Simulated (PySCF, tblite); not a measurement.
# C₁₀H₁₀Fe: changes of charge, part 2 of 2

tblite 0.8.0 and PySCF 2.14.0. Atoms count from 0.

## (7) Single point (C10H10Fe): LDA/ma-def2-SVP

Geometry: PBE0-D3(BJ)/def2-SVP, that of another charge or spin state.

Job settings and geometry (Å):

```
{"job": {"kind": "sp", "xc": "LDA", "basis": "ma-def2-SVP", "grid": 2}, "charge": 0, "multiplicity": 1}
Fe    -0.002085     0.003936    -0.000460
C      1.202683    -0.000421     1.761993
C      0.377742     1.153263     1.717496
C     -0.980490     0.724463     1.655781
C     -0.987033    -0.704961     1.658772
C      0.366789    -1.146090     1.722546
C      1.204666     0.002106    -1.761241
C      0.374618     1.152274    -1.719956
C     -0.981820     0.717790    -1.658545
C     -0.982312    -0.711674    -1.658558
C      0.373589    -1.147170    -1.720175
H      2.292828    -0.005696     1.774695
H      0.725042     2.186384     1.709415
H     -1.856501     1.371453     1.621180
H     -1.868898    -1.344053     1.625808
H      0.704226    -2.182512     1.717501
H      2.294825     0.001558    -1.772900
H      0.717398     2.186924    -1.713183
H     -1.860585     1.361140    -1.625961
H     -1.861540    -1.354379    -1.625515
H      0.715525    -2.182106    -1.712662
```

The log of the run:

```text
coarse grid: 83976 points
cycle   1  E = -1630.5006134937  dE =  1.433e+01  |g| = 5.835e+00  |ddm| = 2.052e+01
cycle   2  E = -1575.7108137386  dE =  5.479e+01  |g| = 1.357e+01  |ddm| = 4.411e+02
cycle   3  E = -1630.1226596629  dE = -5.441e+01  |g| = 7.088e+00  |ddm| = 3.685e+02
cycle   4  E = -1639.8581525563  dE = -9.735e+00  |g| = 4.956e+00  |ddm| = 7.598e+01
cycle   5  E = -1639.4216720328  dE =  4.365e-01  |g| = 5.231e+00  |ddm| = 7.944e+00
cycle   6  E = -1639.9222521982  dE = -5.006e-01  |g| = 5.055e+00  |ddm| = 2.867e+00
cycle   7  E = -1639.6366379718  dE =  2.856e-01  |g| = 5.161e+00  |ddm| = 1.651e+00
cycle   8  E = -1639.7494254086  dE = -1.128e-01  |g| = 5.135e+00  |ddm| = 1.040e+00
cycle   9  E = -1639.0206197400  dE =  7.288e-01  |g| = 5.378e+00  |ddm| = 3.935e+00
cycle  10  E = -1621.2614807640  dE =  1.776e+01  |g| = 7.399e+00  |ddm| = 2.694e+03
cycle  11  E = -1638.0596121078  dE = -1.680e+01  |g| = 5.697e+00  |ddm| = 2.696e+03
...
cycle  88  E = -1644.4757106221  dE = -7.664e-03  |g| = 6.088e-02  |ddm| = 7.631e-01
cycle  89  E = -1644.4762645685  dE = -5.539e-04  |g| = 2.720e-02  |ddm| = 2.486e-01
cycle  90  E = -1644.4764477789  dE = -1.832e-04  |g| = 6.794e-03  |ddm| = 1.214e-01
cycle  91  E = -1644.4764610927  dE = -1.331e-05  |g| = 2.303e-03  |ddm| = 4.438e-02
cycle  92  E = -1644.4764623586  dE = -1.266e-06  |g| = 7.229e-04  |ddm| = 1.138e-02
cycle  93  E = -1644.4764624685  dE = -1.100e-07  |g| = 2.975e-04  |ddm| = 3.948e-03
cycle  94  E = -1644.4764624834  dE = -1.484e-08  |g| = 2.092e-04  |ddm| = 1.498e-03
cycle  95  E = -1644.4764624888  dE = -5.401e-09  |g| = 1.181e-04  |ddm| = 9.129e-04
cycle  96  E = -1644.4764624841  dE =  4.639e-09  |g| = 2.269e-04  |ddm| = 8.230e-04
cycle  97  E = -1644.4764624922  dE = -8.015e-09  |g| = 9.271e-06  |ddm| = 6.217e-04
converged SCF energy = -1644.4764624922
```

It took 3.7 min on 1 thread of AMD EPYC 9R45, shared host.

## (8) Single point (C10H10Fe+ (doublet)): LDA/ma-def2-SVP

Geometry: PBE0-D3(BJ)/def2-SVP.

The job, as its differences from that of step 7:

```diff
@@ -1,2 +1,2 @@
-{"job": {"kind": "sp", "xc": "LDA", "basis": "ma-def2-SVP", "grid": 2}, "charge": 0, "multiplicity": 1}
+{"job": {"kind": "sp", "xc": "LDA", "basis": "ma-def2-SVP", "grid": 2}, "charge": 1, "multiplicity": 2}
 Fe    -0.002085     0.003936    -0.000460
```

The log of the run:

```text
final grid: 179056 points
cycle   1  E = -1644.2174398790  dE =  1.578e-07  |g| = 4.736e-04  |ddm| = 1.002e-02
cycle   2  E = -1644.2174184620  dE =  2.142e-05  |g| = 5.346e-03  |ddm| = 1.202e-01
cycle   3  E = -1644.2174399290  dE = -2.147e-05  |g| = 5.041e-04  |ddm| = 1.160e-01
cycle   4  E = -1644.2174400325  dE = -1.035e-07  |g| = 1.117e-04  |ddm| = 5.839e-03
cycle   5  E = -1644.2174400383  dE = -5.793e-09  |g| = 1.675e-05  |ddm| = 6.603e-04
converged SCF energy = -1644.2174400383
```

Wall time 4.2 min (1 thread of AMD EPYC 9R45, shared host).

## (9) Single point (C10H10Fe): LDA/ma-def2-SVP in dimethylsulfoxide

Geometry: PBE0-D3(BJ)/def2-SVP.

Job settings and geometry (Å):

```
{"job": {"kind": "sp", "xc": "LDA", "basis": "ma-def2-SVP", "grid": 2, "solvent": "dimethylsulfoxide"}, "charge": 0, "multiplicity": 1}
Fe     0.000321     0.001711     0.000374
C      1.211434    -0.000304     1.638148
C      0.376095     1.155187     1.635854
C     -0.980919     0.717968     1.634323
C     -0.984428    -0.707779     1.635260
C      0.370408    -1.151654     1.637345
C      1.212814     0.001082    -1.637397
C      0.374985     1.154611    -1.636754
C     -0.980939     0.714428    -1.636074
C     -0.981281    -0.711200    -1.635850
C      0.374426    -1.152037    -1.636375
H      2.300191    -0.003008     1.619510
H      0.715138     2.189793     1.615236
H     -1.860150     1.359983     1.611914
H     -1.866789    -1.345515     1.613711
H      0.704361    -2.187940     1.618152
H      2.301558     0.000811    -1.617774
H      0.711723     2.189982    -1.616711
H     -1.861608     1.354517    -1.614996
H     -1.862252    -1.350867    -1.614579
H      0.710647    -2.187569    -1.616088
```

The log of the run:

```text
final grid: 179056 points
cycle   1  E = -1644.4934683420  dE = -3.671e-04  |g| = 2.970e-02  |ddm| = 1.658e+00
cycle   2  E = -1644.4928779756  dE =  5.904e-04  |g| = 6.533e-02  |ddm| = 4.635e-01
cycle   3  E = -1644.4920616173  dE =  8.164e-04  |g| = 1.086e-01  |ddm| = 4.020e-01
cycle   4  E = -1644.4937132717  dE = -1.652e-03  |g| = 2.895e-03  |ddm| = 3.043e-01
cycle   5  E = -1644.4937148548  dE = -1.583e-06  |g| = 1.146e-03  |ddm| = 1.685e-02
cycle   6  E = -1644.4937150861  dE = -2.313e-07  |g| = 2.309e-04  |ddm| = 6.028e-03
cycle   7  E = -1644.4937150926  dE = -6.554e-09  |g| = 9.092e-05  |ddm| = 7.544e-04
converged SCF energy = -1644.4937150926
```

Run time: 8.9 s. Hardware: 1 thread of AMD EPYC 9R45, shared host; peak memory 1.3 GiB.

## (10) Single point (C₁₀H₁₀Fe+ (doublet)): LDA/ma-def2-SVP in dimethylsulfoxide

Geometry: PBE0-D3(BJ)/def2-SVP.

Job settings and geometry (Å):

```
{"job": {"kind": "sp", "xc": "LDA", "basis": "ma-def2-SVP", "grid": 2, "solvent": "dimethylsulfoxide"}, "charge": 1, "multiplicity": 2}
Fe    -0.002085     0.003936    -0.000460
C      1.202683    -0.000421     1.761993
C      0.377742     1.153263     1.717496
C     -0.980490     0.724463     1.655781
C     -0.987033    -0.704961     1.658772
C      0.366789    -1.146090     1.722546
C      1.204666     0.002106    -1.761241
C      0.374618     1.152274    -1.719956
C     -0.981820     0.717790    -1.658545
C     -0.982312    -0.711674    -1.658558
C      0.373589    -1.147170    -1.720175
H      2.292828    -0.005696     1.774695
H      0.725042     2.186384     1.709415
H     -1.856501     1.371453     1.621180
H     -1.868898    -1.344053     1.625808
H      0.704226    -2.182512     1.717501
H      2.294825     0.001558    -1.772900
H      0.717398     2.186924    -1.713183
H     -1.860585     1.361140    -1.625961
H     -1.861540    -1.354379    -1.625515
H      0.715525    -2.182106    -1.712662
```

The log of the run:

```text
final grid: 179056 points
cycle   1  E = -1644.2924481775  dE =  7.644e-04  |g| = 6.389e-02  |ddm| = 1.334e+00
cycle   2  E = -1644.1990581181  dE =  9.339e-02  |g| = 5.565e-01  |ddm| = 1.134e+00
cycle   3  E = -1644.2936921327  dE = -9.463e-02  |g| = 1.937e-02  |ddm| = 9.298e-01
cycle   4  E = -1644.2936811833  dE =  1.095e-05  |g| = 1.557e-02  |ddm| = 3.938e-01
cycle   5  E = -1644.2938639364  dE = -1.828e-04  |g| = 3.927e-03  |ddm| = 4.028e-01
cycle   6  E = -1644.2938754647  dE = -1.153e-05  |g| = 7.818e-04  |ddm| = 8.001e-02
cycle   7  E = -1644.2938757355  dE = -2.708e-07  |g| = 3.234e-04  |ddm| = 5.698e-03
cycle   8  E = -1644.2938757775  dE = -4.196e-08  |g| = 1.385e-04  |ddm| = 1.092e-03
cycle   9  E = -1644.2938757850  dE = -7.588e-09  |g| = 5.671e-05  |ddm| = 1.120e-03
converged SCF energy = -1644.2938757850
```

It took 14 s on 1 thread of AMD EPYC 9R45, shared host; peak memory 1.4 GiB.

## (11) Single point (C₁₀H₁₀Fe): LDA/ma-def2-SVP in tetrahydrofuran

Geometry: PBE0-D3(BJ)/def2-SVP.

Job settings and geometry (Å):

```
{"job": {"kind": "sp", "xc": "LDA", "basis": "ma-def2-SVP", "grid": 2, "solvent": "tetrahydrofuran"}, "charge": 0, "multiplicity": 1}
Fe     0.000321     0.001711     0.000374
C      1.211434    -0.000304     1.638148
C      0.376095     1.155187     1.635854
C     -0.980919     0.717968     1.634323
C     -0.984428    -0.707779     1.635260
C      0.370408    -1.151654     1.637345
C      1.212814     0.001082    -1.637397
C      0.374985     1.154611    -1.636754
C     -0.980939     0.714428    -1.636074
C     -0.981281    -0.711200    -1.635850
C      0.374426    -1.152037    -1.636375
H      2.300191    -0.003008     1.619510
H      0.715138     2.189793     1.615236
H     -1.860150     1.359983     1.611914
H     -1.866789    -1.345515     1.613711
H      0.704361    -2.187940     1.618152
H      2.301558     0.000811    -1.617774
H      0.711723     2.189982    -1.616711
H     -1.861608     1.354517    -1.614996
H     -1.862252    -1.350867    -1.614579
H      0.710647    -2.187569    -1.616088
```

The log of the run:

```text
final grid: 179056 points
cycle   1  E = -1644.4923087239  dE = -2.256e-04  |g| = 2.532e-02  |ddm| = 1.361e+00
cycle   2  E = -1644.4916423848  dE =  6.663e-04  |g| = 6.951e-02  |ddm| = 4.106e-01
cycle   3  E = -1644.4911453261  dE =  4.971e-04  |g| = 9.723e-02  |ddm| = 3.937e-01
cycle   4  E = -1644.4924851495  dE = -1.340e-03  |g| = 2.334e-03  |ddm| = 2.858e-01
cycle   5  E = -1644.4924862201  dE = -1.071e-06  |g| = 9.985e-04  |ddm| = 1.488e-02
cycle   6  E = -1644.4924863977  dE = -1.775e-07  |g| = 1.947e-04  |ddm| = 4.918e-03
cycle   7  E = -1644.4924864022  dE = -4.565e-09  |g| = 8.831e-05  |ddm| = 6.483e-04
converged SCF energy = -1644.4924864022
```

Run time: 8.8 s. Hardware: 1 thread of AMD EPYC 9R45, shared host; peak memory 1.3 GiB.

## (12) Single point (C10H10Fe+ (doublet)): LDA/ma-def2-SVP in tetrahydrofuran

Geometry: PBE0-D3(BJ)/def2-SVP.

Job settings and geometry (Å):

```
{"job": {"kind": "sp", "xc": "LDA", "basis": "ma-def2-SVP", "grid": 2, "solvent": "tetrahydrofuran"}, "charge": 1, "multiplicity": 2}
Fe    -0.002085     0.003936    -0.000460
C      1.202683    -0.000421     1.761993
C      0.377742     1.153263     1.717496
C     -0.980490     0.724463     1.655781
C     -0.987033    -0.704961     1.658772
C      0.366789    -1.146090     1.722546
C      1.204666     0.002106    -1.761241
C      0.374618     1.152274    -1.719956
C     -0.981820     0.717790    -1.658545
C     -0.982312    -0.711674    -1.658558
C      0.373589    -1.147170    -1.720175
H      2.292828    -0.005696     1.774695
H      0.725042     2.186384     1.709415
H     -1.856501     1.371453     1.621180
H     -1.868898    -1.344053     1.625808
H      0.704226    -2.182512     1.717501
H      2.294825     0.001558    -1.772900
H      0.717398     2.186924    -1.713183
H     -1.860585     1.361140    -1.625961
H     -1.861540    -1.354379    -1.625515
H      0.715525    -2.182106    -1.712662
```

The log of the run:

```text
final grid: 179056 points
cycle   1  E = -1644.2838480834  dE =  5.838e-04  |g| = 5.391e-02  |ddm| = 1.120e+00
cycle   2  E = -1644.2171213154  dE =  6.673e-02  |g| = 4.705e-01  |ddm| = 9.586e-01
cycle   3  E = -1644.2847348407  dE = -6.761e-02  |g| = 1.633e-02  |ddm| = 8.101e-01
cycle   4  E = -1644.2847875580  dE = -5.272e-05  |g| = 9.996e-03  |ddm| = 2.593e-01
cycle   5  E = -1644.2848573090  dE = -6.975e-05  |g| = 3.631e-03  |ddm| = 2.851e-01
cycle   6  E = -1644.2848673873  dE = -1.008e-05  |g| = 6.771e-04  |ddm| = 7.698e-02
cycle   7  E = -1644.2848675946  dE = -2.073e-07  |g| = 2.798e-04  |ddm| = 4.317e-03
cycle   8  E = -1644.2848676292  dE = -3.452e-08  |g| = 9.928e-05  |ddm| = 9.403e-04
cycle   9  E = -1644.2848676325  dE = -3.331e-09  |g| = 2.303e-05  |ddm| = 3.889e-04
converged SCF energy = -1644.2848676325
```

It took 14 s on 1 thread of AMD EPYC 9R45, shared host; peak memory 1.4 GiB.

## (13) Single point (C10H10Fe): LDA/ma-def2-SVP in water

Geometry: PBE0-D3(BJ)/def2-SVP.

Job settings and geometry (Å):

```
{"job": {"kind": "sp", "xc": "LDA", "basis": "ma-def2-SVP", "grid": 2, "solvent": "water"}, "charge": 0, "multiplicity": 1}
Fe     0.000321     0.001711     0.000374
C      1.211434    -0.000304     1.638148
C      0.376095     1.155187     1.635854
C     -0.980919     0.717968     1.634323
C     -0.984428    -0.707779     1.635260
C      0.370408    -1.151654     1.637345
C      1.212814     0.001082    -1.637397
C      0.374985     1.154611    -1.636754
C     -0.980939     0.714428    -1.636074
C     -0.981281    -0.711200    -1.635850
C      0.374426    -1.152037    -1.636375
H      2.300191    -0.003008     1.619510
H      0.715138     2.189793     1.615236
H     -1.860150     1.359983     1.611914
H     -1.866789    -1.345515     1.613711
H      0.704361    -2.187940     1.618152
H      2.301558     0.000811    -1.617774
H      0.711723     2.189982    -1.616711
H     -1.861608     1.354517    -1.614996
H     -1.862252    -1.350867    -1.614579
H      0.710647    -2.187569    -1.616088
```

The log of the run:

```text
final grid: 179056 points
cycle   1  E = -1644.4935658264  dE = -3.807e-04  |g| = 3.005e-02  |ddm| = 1.682e+00
cycle   2  E = -1644.4929850820  dE =  5.807e-04  |g| = 6.478e-02  |ddm| = 4.675e-01
cycle   3  E = -1644.4921716461  dE =  8.134e-04  |g| = 1.084e-01  |ddm| = 3.993e-01
cycle   4  E = -1644.4938167233  dE = -1.645e-03  |g| = 2.950e-03  |ddm| = 3.028e-01
cycle   5  E = -1644.4938183595  dE = -1.636e-06  |g| = 1.157e-03  |ddm| = 1.700e-02
cycle   6  E = -1644.4938185952  dE = -2.358e-07  |g| = 2.344e-04  |ddm| = 6.141e-03
cycle   7  E = -1644.4938186020  dE = -6.787e-09  |g| = 9.121e-05  |ddm| = 7.654e-04
converged SCF energy = -1644.4938186020
```

Wall time 8.8 s (1 thread of AMD EPYC 9R45, shared host); peak memory 1.3 GiB.

## (14) Single point (C10H10Fe+ (doublet)): LDA/ma-def2-SVP in water

Geometry: PBE0-D3(BJ)/def2-SVP.

Job settings and geometry (Å):

```
{"job": {"kind": "sp", "xc": "LDA", "basis": "ma-def2-SVP", "grid": 2, "solvent": "water"}, "charge": 1, "multiplicity": 2}
Fe    -0.002085     0.003936    -0.000460
C      1.202683    -0.000421     1.761993
C      0.377742     1.153263     1.717496
C     -0.980490     0.724463     1.655781
C     -0.987033    -0.704961     1.658772
C      0.366789    -1.146090     1.722546
C      1.204666     0.002106    -1.761241
C      0.374618     1.152274    -1.719956
C     -0.981820     0.717790    -1.658545
C     -0.982312    -0.711674    -1.658558
C      0.373589    -1.147170    -1.720175
H      2.292828    -0.005696     1.774695
H      0.725042     2.186384     1.709415
H     -1.856501     1.371453     1.621180
H     -1.868898    -1.344053     1.625808
H      0.704226    -2.182512     1.717501
H      2.294825     0.001558    -1.772900
H      0.717398     2.186924    -1.713183
H     -1.860585     1.361140    -1.625961
H     -1.861540    -1.354379    -1.625515
H      0.715525    -2.182106    -1.712662
```

The log of the run:

```text
final grid: 179056 points
cycle   1  E = -1644.2930994973  dE =  7.782e-04  |g| = 6.468e-02  |ddm| = 1.351e+00
cycle   2  E = -1644.1974112543  dE =  9.569e-02  |g| = 5.633e-01  |ddm| = 1.148e+00
cycle   3  E = -1644.2943742281  dE = -9.696e-02  |g| = 1.962e-02  |ddm| = 9.389e-01
cycle   4  E = -1644.2943530040  dE =  2.122e-05  |g| = 1.615e-02  |ddm| = 4.076e-01
cycle   5  E = -1644.2945504229  dE = -1.974e-04  |g| = 3.939e-03  |ddm| = 4.144e-01
cycle   6  E = -1644.2945619841  dE = -1.156e-05  |g| = 7.920e-04  |ddm| = 7.990e-02
cycle   7  E = -1644.2945622615  dE = -2.774e-07  |g| = 3.266e-04  |ddm| = 5.887e-03
cycle   8  E = -1644.2945623037  dE = -4.223e-08  |g| = 1.437e-04  |ddm| = 1.114e-03
cycle   9  E = -1644.2945623121  dE = -8.437e-09  |g| = 5.931e-05  |ddm| = 1.246e-03
converged SCF energy = -1644.2945623121
```

Wall time 14 s (1 thread of AMD EPYC 9R45, shared host); peak memory 1.4 GiB.

## (15) Changes of charge: LDA/ma-def2-SVP

This step combines the energies above: geometries from PBE0-D3(BJ)/def2-SVP, zero-point and thermal terms from GFN2-xTB.

Job settings and geometry (Å):

```
{"job": {"kind": "rx", "dirs": [1], "deep": 6, "no_vertical": 1, "level": {"xc": "LDA", "basis": "ma-def2-SVP", "solvents": ["dimethylsulfoxide", "tetrahydrofuran", "water"]}}, "charge": 0, "multiplicity": 1}
Fe     0.000321     0.001711     0.000374
C      1.211434    -0.000304     1.638148
C      0.376095     1.155187     1.635854
C     -0.980919     0.717968     1.634323
C     -0.984428    -0.707779     1.635260
C      0.370408    -1.151654     1.637345
C      1.212814     0.001082    -1.637397
C      0.374985     1.154611    -1.636754
C     -0.980939     0.714428    -1.636074
C     -0.981281    -0.711200    -1.635850
C      0.374426    -1.152037    -1.636375
H      2.300191    -0.003008     1.619510
H      0.715138     2.189793     1.615236
H     -1.860150     1.359983     1.611914
H     -1.866789    -1.345515     1.613711
H      0.704361    -2.187940     1.618152
H      2.301558     0.000811    -1.617774
H      0.711723     2.189982    -1.616711
H     -1.861608     1.354517    -1.614996
H     -1.862252    -1.350867    -1.614579
H      0.710647    -2.187569    -1.616088
```

Output (the driver's rows laid out field by field):

```text
ionisation and electron attachment, LDA/ma-def2-SVP // PBE0-D3(BJ)/def2-SVP

row 1
  change                  oxidation
  charge                  1
  multiplicity            2
  formula                 C10H10Fe
  kept                    yes
  pieces                  1
  point_group             C2v
  adiabatic_electronic_ev 7.3475
  adiabatic_ev            7.33
  free_energy_ev          7.2483
  s2                      0.765
  bonds_moved             0 1 2.037 2.135; 0 6 2.038 2.135; 0 5 2.036 2.104; 0 10 2.037 2.103
  spin_on                 0 Fe 1.103
  charge_moved            0 Fe 0.237
  vertical_back_ev        7.0484
  relaxation_parent_ev    0.2992
  solution                solvent dimethylsulfoxide, absolute_potential_v 5.3387, solvation_parent_kj -16.43, solvation_ion_kj -200.68; solvent tetrahydrofuran, absolute_potential_v 5.5504, solvation_parent_kj -13.21, solvation_ion_kj -177.03; solvent water, absolute_potential_v 5.3229, solvation_parent_kj -16.7, solvation_ion_kj -202.48
```

It took 13 min on 1 thread of AMD EPYC 9R45, shared host; peak memory 1.4 GiB.

## (16) Summary of results

This closing draws on all 2 parts.

```
                                 quantity                  value
strongest single infrared mode (GFN2-xTB)  3119 cm⁻¹, 133 km/mol
             zero-point energy (GFN2-xTB)         100.5 kcal/mol
    surface potential, least and greatest     -0.73 V and 0.83 V
```

In words: All 57 modes are real, so the xTB geometry is a minimum. Unscaled tight-binding wavenumbers are off by several per cent, some by more. Its intensities can rank the bands wrongly.
